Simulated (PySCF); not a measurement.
# O2Zr: levels of theory

Aim: for O2Zr, compare levels of theory; the runs are relaxation and vibrations and intensities.

Program: PySCF 2.14.0. Level of theory: relaxation, HF, def2-tzvpd, and further levels as typed in the inputs. These are calculated values, not measurements.

**1. The structure to begin with**

Bond lengths: Zr1–O2 1.766 Å, Zr1–O3 1.766 Å. Angles: O2–Zr1–O3 107.0°.

Structure file:

```xyz
3

Zr    0.0000    0.0000    0.0000
O     1.4200    0.0000    1.0500
O    -1.4200    0.0000    1.0500
```

**2. Relaxation: O2Zr**

The input, run.py:

```python
from pyscf import gto, scf
from pyscf.geomopt.geometric_solver import optimize
mol = gto.M(atom="mol.xyz", basis="def2-tzvpd", verbose=4)
mol.set(ecp='def2-tzvpd').build()
mf = scf.RHF(mol).run(conv_tol=1e-9)
m = optimize(mf, maxsteps=60)
print("optimised structure (A):")
for k in range(m.natm): print(m.atom_symbol(k), *(f"{x:.8f}" for x in m.atom_coords(unit="A")[k]))
```

Run with:

```console
python run.py
```

Log:

```text
[INPUT] num. atoms = 3
[INPUT] num. electrons = 56
[INPUT] charge = 0
[INPUT] spin (= nelec alpha-beta = 2S) = 0
[INPUT] symmetry False subgroup None
[INPUT] Mole.unit = angstrom
[INPUT] Symbol           X                Y                Z      unit          X                Y                Z       unit  Magmom
[INPUT]  1 Zr     0.000000000000   0.000000000000   0.000000000000 AA    0.000000000000   0.000000000000   0.000000000000 Bohr   0.0
[INPUT]  2 O      1.420000000000   0.000000000000   1.050000000000 AA    2.683411096882   0.000000000000   1.984212430793 Bohr   0.0
[INPUT]  3 O     -1.420000000000   0.000000000000   1.050000000000 AA   -2.683411096882   0.000000000000   1.984212430793 Bohr   0.0

nuclear repulsion = 203.694993746514
number of shells = 42
number of NR pGTOs = 170
number of NR cGTOs = 120
basis = def2-tzvpd
ecp = {}

WARN: ECP not specified. The basis set def2-tzvpd include an ECP. Recommended ECP: def2-TZVPD.

******** <class 'pyscf.scf.hf.RHF'> ********
method = RHF
initial guess = minao
damping factor = 0
level_shift factor = 0
DIIS = <class 'pyscf.scf.diis.CDIIS'>
diis_start_cycle = 1
diis_space = 8
diis_damp = 0
SCF conv_tol = 1e-09
SCF conv_tol_grad = None
SCF max_cycles = 50
direct_scf = True
direct_scf_tol = 1e-13
Set gradient conv threshold to 3.16228e-05
Initial guess from minao.
init E= -190.313536078279
  HOMO = -0.671250142552974  LUMO = -0.356157304495078  gap/eV = 8.57411
cycle= 1 E= -196.025108771812  delta_E= -5.71  |g|= 1.24  |ddm|= 5.17
  HOMO = -0.164064457543336  LUMO = -0.0873712341228376  gap/eV = 2.08693
cycle= 2 E= -195.823032452704  delta_E= 0.202  |g|= 1.61  |ddm|= 1.55
  HOMO = -0.368474543423201  LUMO = -0.0341174019806161  gap/eV = 9.09832
cycle= 3 E= -196.321920817289  delta_E= -0.499  |g|= 0.134  |ddm|= 0.954
  HOMO = -0.383048157581456  LUMO = -0.0476712046196113  gap/eV = 9.12607
cycle= 4 E= -196.326861065831  delta_E= -0.00494  |g|= 0.0331  |ddm|= 0.141
  HOMO = -0.381730384115233  LUMO = -0.0450339883511823  gap/eV = 9.16198
cycle= 5 E= -196.327390613792  delta_E= -0.00053  |g|= 0.0108  |ddm|= 0.0476
  HOMO = -0.383282316712819  LUMO = -0.0444161215371253  gap/eV = 9.22102
cycle= 6 E= -196.327539577943  delta_E= -0.000149  |g|= 0.00473  |ddm|= 0.0315
  HOMO = -0.384106870560565  LUMO = -0.0446248004954555  gap/eV = 9.23778
cycle= 7 E= -196.327571708873  delta_E= -3.21e-05  |g|= 0.0014  |ddm|= 0.0181
  HOMO = -0.384408102348619  LUMO = -0.0445876292460277  gap/eV = 9.24699
cycle= 8 E= -196.327574104341  delta_E= -2.4e-06  |g|= 0.000321  |ddm|= 0.00509
  HOMO = -0.384494959060405  LUMO = -0.0445735821416378  gap/eV = 9.24973
cycle= 9 E= -196.327574208401  delta_E= -1.04e-07  |g|= 0.000103  |ddm|= 0.000697
  HOMO = -0.384511793761824  LUMO = -0.0445711880259836  gap/eV = 9.25026
cycle= 10 E= -196.32757422215  delta_E= -1.37e-08  |g|= 3.71e-05  |ddm|= 0.000289
  HOMO = -0.384514235271386  LUMO = -0.0445717802159962  gap/eV = 9.25031
cycle= 11 E= -196.327574223898  delta_E= -1.75e-09  |g|= 9.38e-06  |ddm|= 0.000105
  HOMO = -0.384516143345945  LUMO = -0.0445717582645706  gap/eV = 9.25036
cycle= 12 E= -196.327574224023  delta_E= -1.25e-10  |g|= 4.64e-06  |ddm|= 2.3e-05
  HOMO = -0.384515058758044  LUMO = -0.0445719514686083  gap/eV = 9.25032
Extra cycle  E= -196.327574224038  delta_E= -1.54e-11  |g|= 3.68e-06  |ddm|= 6.14e-06
converged SCF energy = -196.327574224038
Create scanner for <class 'pyscf.grad.rhf.Gradients'>
Create scanner for <class 'pyscf.scf.hf.RHF'>

Geometry optimization cycle 1
Cartesian coordinates (Angstrom)
 Atom        New coordinates             dX        dY        dZ
  Zr   0.000000   0.000000   0.000000    0.000000  0.000000  0.000000
   O   1.420000   0.000000   1.050000    0.000000  0.000000  0.000000
   O  -1.420000   0.000000   1.050000    0.000000  0.000000  0.000000

WARN: Mole.unit (angstrom) is changed to Bohr

New geometry
   1 Zr     0.000000000000   0.000000000000   0.000000000000 AA    0.000000000000   0.000000000000   0.000000000000 Bohr
   2 O      1.420000000000   0.000000000000   1.050000000000 AA    2.683411096882   0.000000000000   1.984212430793 Bohr
   3 O     -1.420000000000   0.000000000000   1.050000000000 AA   -2.683411096882   0.000000000000   1.984212430793 Bohr

******** <class 'pyscf.scf.hf.RHF_Scanner'> ********
method = RHF_Scanner
initial guess = minao
damping factor = 0
level_shift factor = 0
DIIS = <class 'pyscf.scf.diis.CDIIS'>
diis_start_cycle = 1
diis_space = 8
diis_damp = 0
SCF conv_tol = 1e-09
SCF conv_tol_grad = None
SCF max_cycles = 50
direct_scf = True
direct_scf_tol = 1e-13
Set gradient conv threshold to 3.16228e-05
init E= -196.327574224038
  HOMO = -0.384515882276883  LUMO = -0.0445717773036804  gap/eV = 9.25035
cycle= 1 E= -196.327574224043  delta_E= -4.77e-12  |g|= 3.94e-06  |ddm|= 4.77e-06
  HOMO = -0.384514805319171  LUMO = -0.0445720938003227  gap/eV = 9.25031
Extra cycle  E= -196.327574224046  delta_E= -2.56e-12  |g|= 4.41e-06  |ddm|= 4.39e-06
converged SCF energy = -196.327574224046

******** <class 'pyscf.grad.rhf.Gradients_Scanner'> for <class 'pyscf.scf.hf.RHF_Scanner'> ********
unit = Eh/Bohr
--------------- RHF_Scanner gradients ---------------
         x                y                z
0 Zr     0.0000000000     0.0000000000    -0.0372492314
1 O     0.0082002211    -0.0000000000     0.0186246157
2 O    -0.0082002211    -0.0000000000     0.0186246157
----------------------------------------------
cycle 1: E = -196.327574224  dE = -196.328  norm(grad) = 0.0470717

Geometry optimization cycle 2
Cartesian coordinates (Angstrom)
 Atom        New coordinates             dX        dY        dZ
  Zr  -0.000000  -0.000000   0.076950   -0.000000 -0.000000  0.076950
   O   1.460338  -0.000000   1.011525    0.040338 -0.000000 -0.038475
   O  -1.460338   0.000000   1.011525   -0.040338  0.000000 -0.038475
New geometry
   1 Zr    -0.000000000000  -0.000000000000   0.076949892938 AA   -0.000000000000  -0.000000000000   0.145414222968 Bohr
   2 O      1.460338126571  -0.000000000000   1.011525053532 AA    2.759639108480  -0.000000000000   1.911505319312 Bohr
   3 O     -1.460338126572   0.000000000000   1.011525053530 AA   -2.759639108482   0.000000000000   1.911505319308 Bohr

******** <class 'pyscf.scf.hf.RHF_Scanner'> ********
method = RHF_Scanner
initial guess = minao
damping factor = 0
level_shift factor = 0
DIIS = <class 'pyscf.scf.diis.CDIIS'>
diis_start_cycle = 1
diis_space = 8
diis_damp = 0
SCF conv_tol = 1e-09
SCF conv_tol_grad = None
SCF max_cycles = 50
direct_scf = True
direct_scf_tol = 1e-13
Set gradient conv threshold to 3.16228e-05
init E= -196.356778836921
  HOMO = -0.392616740323838  LUMO = -0.039698517043071  gap/eV = 9.60339
cycle= 1 E= -196.327791119458  delta_E= 0.029  |g|= 0.0401  |ddm|=  0.2
  HOMO = -0.386821429105839  LUMO = -0.039447116581389  gap/eV = 9.45254
cycle= 2 E= -196.328628214024  delta_E= -0.000837  |g|= 0.0187  |ddm|= 0.0497
  HOMO = -0.390453321773011  LUMO = -0.0397134660242351  gap/eV = 9.54412
cycle= 3 E= -196.328769999219  delta_E= -0.000142  |g|= 0.0121  |ddm|= 0.0215
  HOMO = -0.388434693731747  LUMO = -0.0405159173172613  gap/eV = 9.46735
cycle= 4 E= -196.328831999091  delta_E= -6.2e-05  |g|= 0.00444  |ddm|= 0.0137
  HOMO = -0.388275262246781  LUMO = -0.0403159186589654  gap/eV = 9.46846
cycle= 5 E= -196.328843227548  delta_E= -1.12e-05  |g|= 0.000917  |ddm|= 0.00771
  HOMO = -0.38817886360841  LUMO = -0.040398921963174  gap/eV = 9.46357
cycle= 6 E= -196.328844263094  delta_E= -1.04e-06  |g|= 0.000344  |ddm|= 0.00268
  HOMO = -0.388068231793126  LUMO = -0.0404042801618054  gap/eV = 9.46042
cycle= 7 E= -196.32884439906  delta_E= -1.36e-07  |g|= 7.6e-05  |ddm|= 0.00127
  HOMO = -0.388062390672483  LUMO = -0.0404036758378439  gap/eV = 9.46028
cycle= 8 E= -196.328844403888  delta_E= -4.83e-09  |g|= 2.6e-05  |ddm|= 0.000168
  HOMO = -0.388059499033183  LUMO = -0.0404052387530491  gap/eV = 9.46015
cycle= 9 E= -196.328844404486  delta_E= -5.98e-10  |g|= 1.11e-05  |ddm|= 4.01e-05
  HOMO = -0.388059508024928  LUMO = -0.0404049389824905  gap/eV = 9.46016
Extra cycle  E= -196.32884440463  delta_E= -1.44e-10  |g|= 7.29e-06  |ddm|= 1.76e-05
converged SCF energy = -196.32884440463

******** <class 'pyscf.grad.rhf.Gradients_Scanner'> for <class 'pyscf.scf.hf.RHF_Scanner'> ********
unit = Eh/Bohr
--------------- RHF_Scanner gradients ---------------
         x                y                z
0 Zr    -0.0000000000     0.0000000000     0.0307398589
1 O    -0.0180192537     0.0000000000    -0.0153699294
2 O     0.0180192537    -0.0000000000    -0.0153699294
----------------------------------------------
cycle 2: E = -196.328844405  dE = -0.00127018  norm(grad) = 0.045462

Geometry optimization cycle 3
Cartesian coordinates (Angstrom)
 Atom        New coordinates             dX        dY        dZ
  Zr  -0.000000  -0.000000   0.061348   -0.000000 -0.000000 -0.015602
   O   1.473119  -0.000000   1.019326    0.012781 -0.000000  0.007801
   O  -1.473119   0.000000   1.019326   -0.012781  0.000000  0.007801
New geometry
   1 Zr    -0.000000000001  -0.000000000000   0.061348075453 AA   -0.000000000001  -0.000000000000   0.115931060875 Bohr
   2 O      1.473119433755  -0.000000000000   1.019325962275 AA    2.783792278571  -0.000000000000   1.926246900359 Bohr
   3 O     -1.473119433758   0.000000000000   1.019325962273 AA   -2.783792278577   0.000000000000   1.926246900354 Bohr

******** <class 'pyscf.scf.hf.RHF_Scanner'> ********
method = RHF_Scanner
initial guess = minao
damping factor = 0
level_shift factor = 0
DIIS = <class 'pyscf.scf.diis.CDIIS'>
diis_start_cycle = 1
diis_space = 8
diis_damp = 0
SCF conv_tol = 1e-09
SCF conv_tol_grad = None
SCF max_cycles = 50
direct_scf = True
direct_scf_tol = 1e-13
Set gradient conv threshold to 3.16228e-05
init E= -196.314141789159
  HOMO = -0.387428580523029  LUMO = -0.042427588876528  gap/eV = 9.38796
cycle= 1 E= -196.329741520974  delta_E= -0.0156  |g|= 0.0156  |ddm|= 0.0574
  HOMO = -0.387251411393041  LUMO = -0.0442325880743972  gap/eV = 9.33402
cycle= 2 E= -196.329800961354  delta_E= -5.94e-05  |g|= 0.00948  |ddm|= 0.023
  HOMO = -0.388440571509292  LUMO = -0.0432517645194643  gap/eV = 9.39307
cycle= 3 E= -196.329820134617  delta_E= -1.92e-05  |g|= 0.00455  |ddm|= 0.00761
  HOMO = -0.387766670256074  LUMO = -0.0432636214810316  gap/eV = 9.37441
cycle= 4 E= -196.329826208246  delta_E= -6.07e-06  |g|= 0.00127  |ddm|= 0.00395
  HOMO = -0.387899407763191  LUMO = -0.0432752915690742  gap/eV = 9.37770
cycle= 5 E= -196.329828263191  delta_E= -2.05e-06  |g|= 0.000441  |ddm|= 0.00369
  HOMO = -0.38791505442575  LUMO = -0.0432698928293327  gap/eV = 9.37827
cycle= 6 E= -196.329828596494  delta_E= -3.33e-07  |g|= 0.000191  |ddm|= 0.00146
  HOMO = -0.387906645503582  LUMO = -0.0432695762965807  gap/eV = 9.37805
cycle= 7 E= -196.329828656301  delta_E= -5.98e-08  |g|= 7.13e-05  |ddm|= 0.000627
  HOMO = -0.38791403549614  LUMO = -0.0432720504194961  gap/eV = 9.37819
cycle= 8 E= -196.329828663756  delta_E= -7.45e-09  |g|= 2.98e-05  |ddm|= 0.000208
  HOMO = -0.387911888515963  LUMO = -0.0432717076181497  gap/eV = 9.37814
cycle= 9 E= -196.32982866487  delta_E= -1.11e-09  |g|= 1.01e-05  |ddm|= 8.5e-05
  HOMO = -0.387911828127546  LUMO = -0.0432720863624105  gap/eV = 9.37813
cycle= 10 E= -196.329828665023  delta_E= -1.53e-10  |g|= 4.13e-06  |ddm|= 2.86e-05
  HOMO = -0.38791156073736  LUMO = -0.0432722185357903  gap/eV = 9.37811
Extra cycle  E= -196.329828665039  delta_E= -1.6e-11  |g|= 2.71e-06  |ddm|= 5.61e-06
converged SCF energy = -196.329828665039

******** <class 'pyscf.grad.rhf.Gradients_Scanner'> for <class 'pyscf.scf.hf.RHF_Scanner'> ********
unit = Eh/Bohr
--------------- RHF_Scanner gradients ---------------
         x                y                z
0 Zr    -0.0000000000     0.0000000000    -0.0023146962
1 O     0.0025240446    -0.0000000000     0.0011573481
2 O    -0.0025240446    -0.0000000000     0.0011573481
----------------------------------------------
cycle 3: E = -196.329828665  dE = -0.00098426  norm(grad) = 0.00455833

Geometry optimization cycle 4
Cartesian coordinates (Angstrom)
 Atom        New coordinates             dX        dY        dZ
  Zr  -0.000000  -0.000000   0.058258   -0.000000 -0.000000 -0.003090
   O   1.466439   0.000000   1.020871   -0.006681  0.000000  0.001545
   O  -1.466439   0.000000   1.020871    0.006681  0.000000  0.001545
New geometry
   1 Zr    -0.000000000001  -0.000000000000   0.058258202838 AA   -0.000000000002  -0.000000000000   0.110092047874 Bohr
   2 O      1.466438631420   0.000000000000   1.020870898583 AA    2.771167391865   0.000000000000   1.929166406860 Bohr
   3 O     -1.466438631423   0.000000000000   1.020870898580 AA   -2.771167391872   0.000000000000   1.929166406855 Bohr

******** <class 'pyscf.scf.hf.RHF_Scanner'> ********
method = RHF_Scanner
initial guess = minao
damping factor = 0
level_shift factor = 0
DIIS = <class 'pyscf.scf.diis.CDIIS'>
diis_start_cycle = 1
diis_space = 8
diis_damp = 0
SCF conv_tol = 1e-09
SCF conv_tol_grad = None
SCF max_cycles = 50
direct_scf = True
direct_scf_tol = 1e-13
Set gradient conv threshold to 3.16228e-05
init E= -196.331914395271
  HOMO = -0.387222001487492  LUMO = -0.043213733019293  gap/eV = 9.36094
cycle= 1 E= -196.329843127521  delta_E= 0.00207  |g|= 0.00365  |ddm|= 0.0127
  HOMO = -0.388001904048191  LUMO = -0.0428172754999601  gap/eV = 9.39295
cycle= 2 E= -196.329847399356  delta_E= -4.27e-06  |g|= 0.00275  |ddm|= 0.00446
  HOMO = -0.387622377787688  LUMO = -0.042979589553692  gap/eV = 9.37821
cycle= 3 E= -196.329849133704  delta_E= -1.73e-06  |g|= 0.00103  |ddm|= 0.00197
  HOMO = -0.387775582940865  LUMO = -0.0429599191041952  gap/eV = 9.38291
cycle= 4 E= -196.329849654831  delta_E= -5.21e-07  |g|= 0.000352  |ddm|= 0.00111
  HOMO = -0.387795209276222  LUMO = -0.0429345249441013  gap/eV = 9.38414
cycle= 5 E= -196.329849803377  delta_E= -1.49e-07  |g|= 0.000123  |ddm|= 0.000845
  HOMO = -0.387807139651891  LUMO = -0.0429316582967552  gap/eV = 9.38454
cycle= 6 E= -196.329849824258  delta_E= -2.09e-08  |g|= 5.57e-05  |ddm|= 0.000304
  HOMO = -0.387818277082294  LUMO = -0.0429310901337132  gap/eV = 9.38486
cycle= 7 E= -196.329849828703  delta_E= -4.45e-09  |g|= 1.8e-05  |ddm|= 0.000163
  HOMO = -0.387816607202861  LUMO = -0.0429302207479836  gap/eV = 9.38484
cycle= 8 E= -196.329849829195  delta_E= -4.92e-10  |g|= 7.46e-06  |ddm|= 4.93e-05
  HOMO = -0.387816150418206  LUMO = -0.0429307403509398  gap/eV = 9.38481
Extra cycle  E= -196.329849829251  delta_E= -5.6e-11  |g|= 4.76e-06  |ddm|= 1.16e-05
converged SCF energy = -196.329849829251

******** <class 'pyscf.grad.rhf.Gradients_Scanner'> for <class 'pyscf.scf.hf.RHF_Scanner'> ********
unit = Eh/Bohr
--------------- RHF_Scanner gradients ---------------
         x                y                z
0 Zr    -0.0000000000    -0.0000000000    -0.0002095600
1 O     0.0000288195     0.0000000000     0.0001047800
2 O    -0.0000288195     0.0000000000     0.0001047800
----------------------------------------------
cycle 4: E = -196.329849829  dE = -2.11642e-05  norm(grad) = 0.000259874

Geometry optimization cycle 5
Cartesian coordinates (Angstrom)
 Atom        New coordinates             dX        dY        dZ
  Zr  -0.000000  -0.000000   0.058708    0.000000  0.000000  0.000450
   O   1.466843   0.000000   1.020646    0.000405 -0.000000 -0.000225
   O  -1.466843   0.000000   1.020646   -0.000405  0.000000 -0.000225
New geometry
   1 Zr    -0.000000000001  -0.000000000000   0.058707846703 AA   -0.000000000001  -0.000000000000   0.110941751632 Bohr
   2 O      1.466843212043   0.000000000000   1.020646076650 AA    2.771931938438   0.000000000000   1.928741554980 Bohr
   3 O     -1.466843212046   0.000000000000   1.020646076647 AA   -2.771931938444   0.000000000000   1.928741554974 Bohr

******** <class 'pyscf.scf.hf.RHF_Scanner'> ********
method = RHF_Scanner
initial guess = minao
damping factor = 0
level_shift factor = 0
DIIS = <class 'pyscf.scf.diis.CDIIS'>
diis_start_cycle = 1
diis_space = 8
diis_damp = 0
SCF conv_tol = 1e-09
SCF conv_tol_grad = None
SCF max_cycles = 50
direct_scf = True
direct_scf_tol = 1e-13
Set gradient conv threshold to 3.16228e-05
init E= -196.329891270675
  HOMO = -0.387878668510619  LUMO = -0.0429072352966138  gap/eV = 9.38715
cycle= 1 E= -196.329849892447  delta_E= 4.14e-05  |g|= 0.000251  |ddm|= 0.0012
  HOMO = -0.387821749399518  LUMO = -0.0429230184957383  gap/eV = 9.38517
cycle= 2 E= -196.329849927418  delta_E= -3.5e-08  |g|= 0.000148  |ddm|= 0.000303
  HOMO = -0.387845595535007  LUMO = -0.0429183269909892  gap/eV = 9.38595
cycle= 3 E= -196.329849934437  delta_E= -7.02e-09  |g|= 8.87e-05  |ddm|= 0.000143
  HOMO = -0.387832083643129  LUMO = -0.0429236066471042  gap/eV = 9.38544
cycle= 4 E= -196.329849938135  delta_E= -3.7e-09  |g|= 2.35e-05  |ddm|= 0.000104
  HOMO = -0.387830364095804  LUMO = -0.0429239946601392  gap/eV = 9.38538
cycle= 5 E= -196.329849938622  delta_E= -4.87e-10  |g|= 7.17e-06  |ddm|= 4.94e-05
  HOMO = -0.387829820126552  LUMO = -0.0429240957328183  gap/eV = 9.38536
Extra cycle  E= -196.329849938671  delta_E= -4.84e-11  |g|= 4.26e-06  |ddm|= 1.26e-05
converged SCF energy = -196.329849938671

******** <class 'pyscf.grad.rhf.Gradients_Scanner'> for <class 'pyscf.scf.hf.RHF_Scanner'> ********
unit = Eh/Bohr
--------------- RHF_Scanner gradients ---------------
         x                y                z
0 Zr     0.0000000000     0.0000000000     0.0000060812
1 O    -0.0000009344    -0.0000000000    -0.0000030406
2 O     0.0000009344     0.0000000000    -0.0000030406
----------------------------------------------
cycle 5: E = -196.329849939  dE = -1.0942e-07  norm(grad) = 7.5642e-06
optimised structure (A):
Zr -0.00000000 -0.00000000 0.05870785
O 1.46684321 0.00000000 1.02064608
O -1.46684321 0.00000000 1.02064608
```

Wall time 32 s (2 threads of Intel Xeon Platinum 8488C (Sapphire Rapids), shared host).

(Part 1 of 4 ends here.)
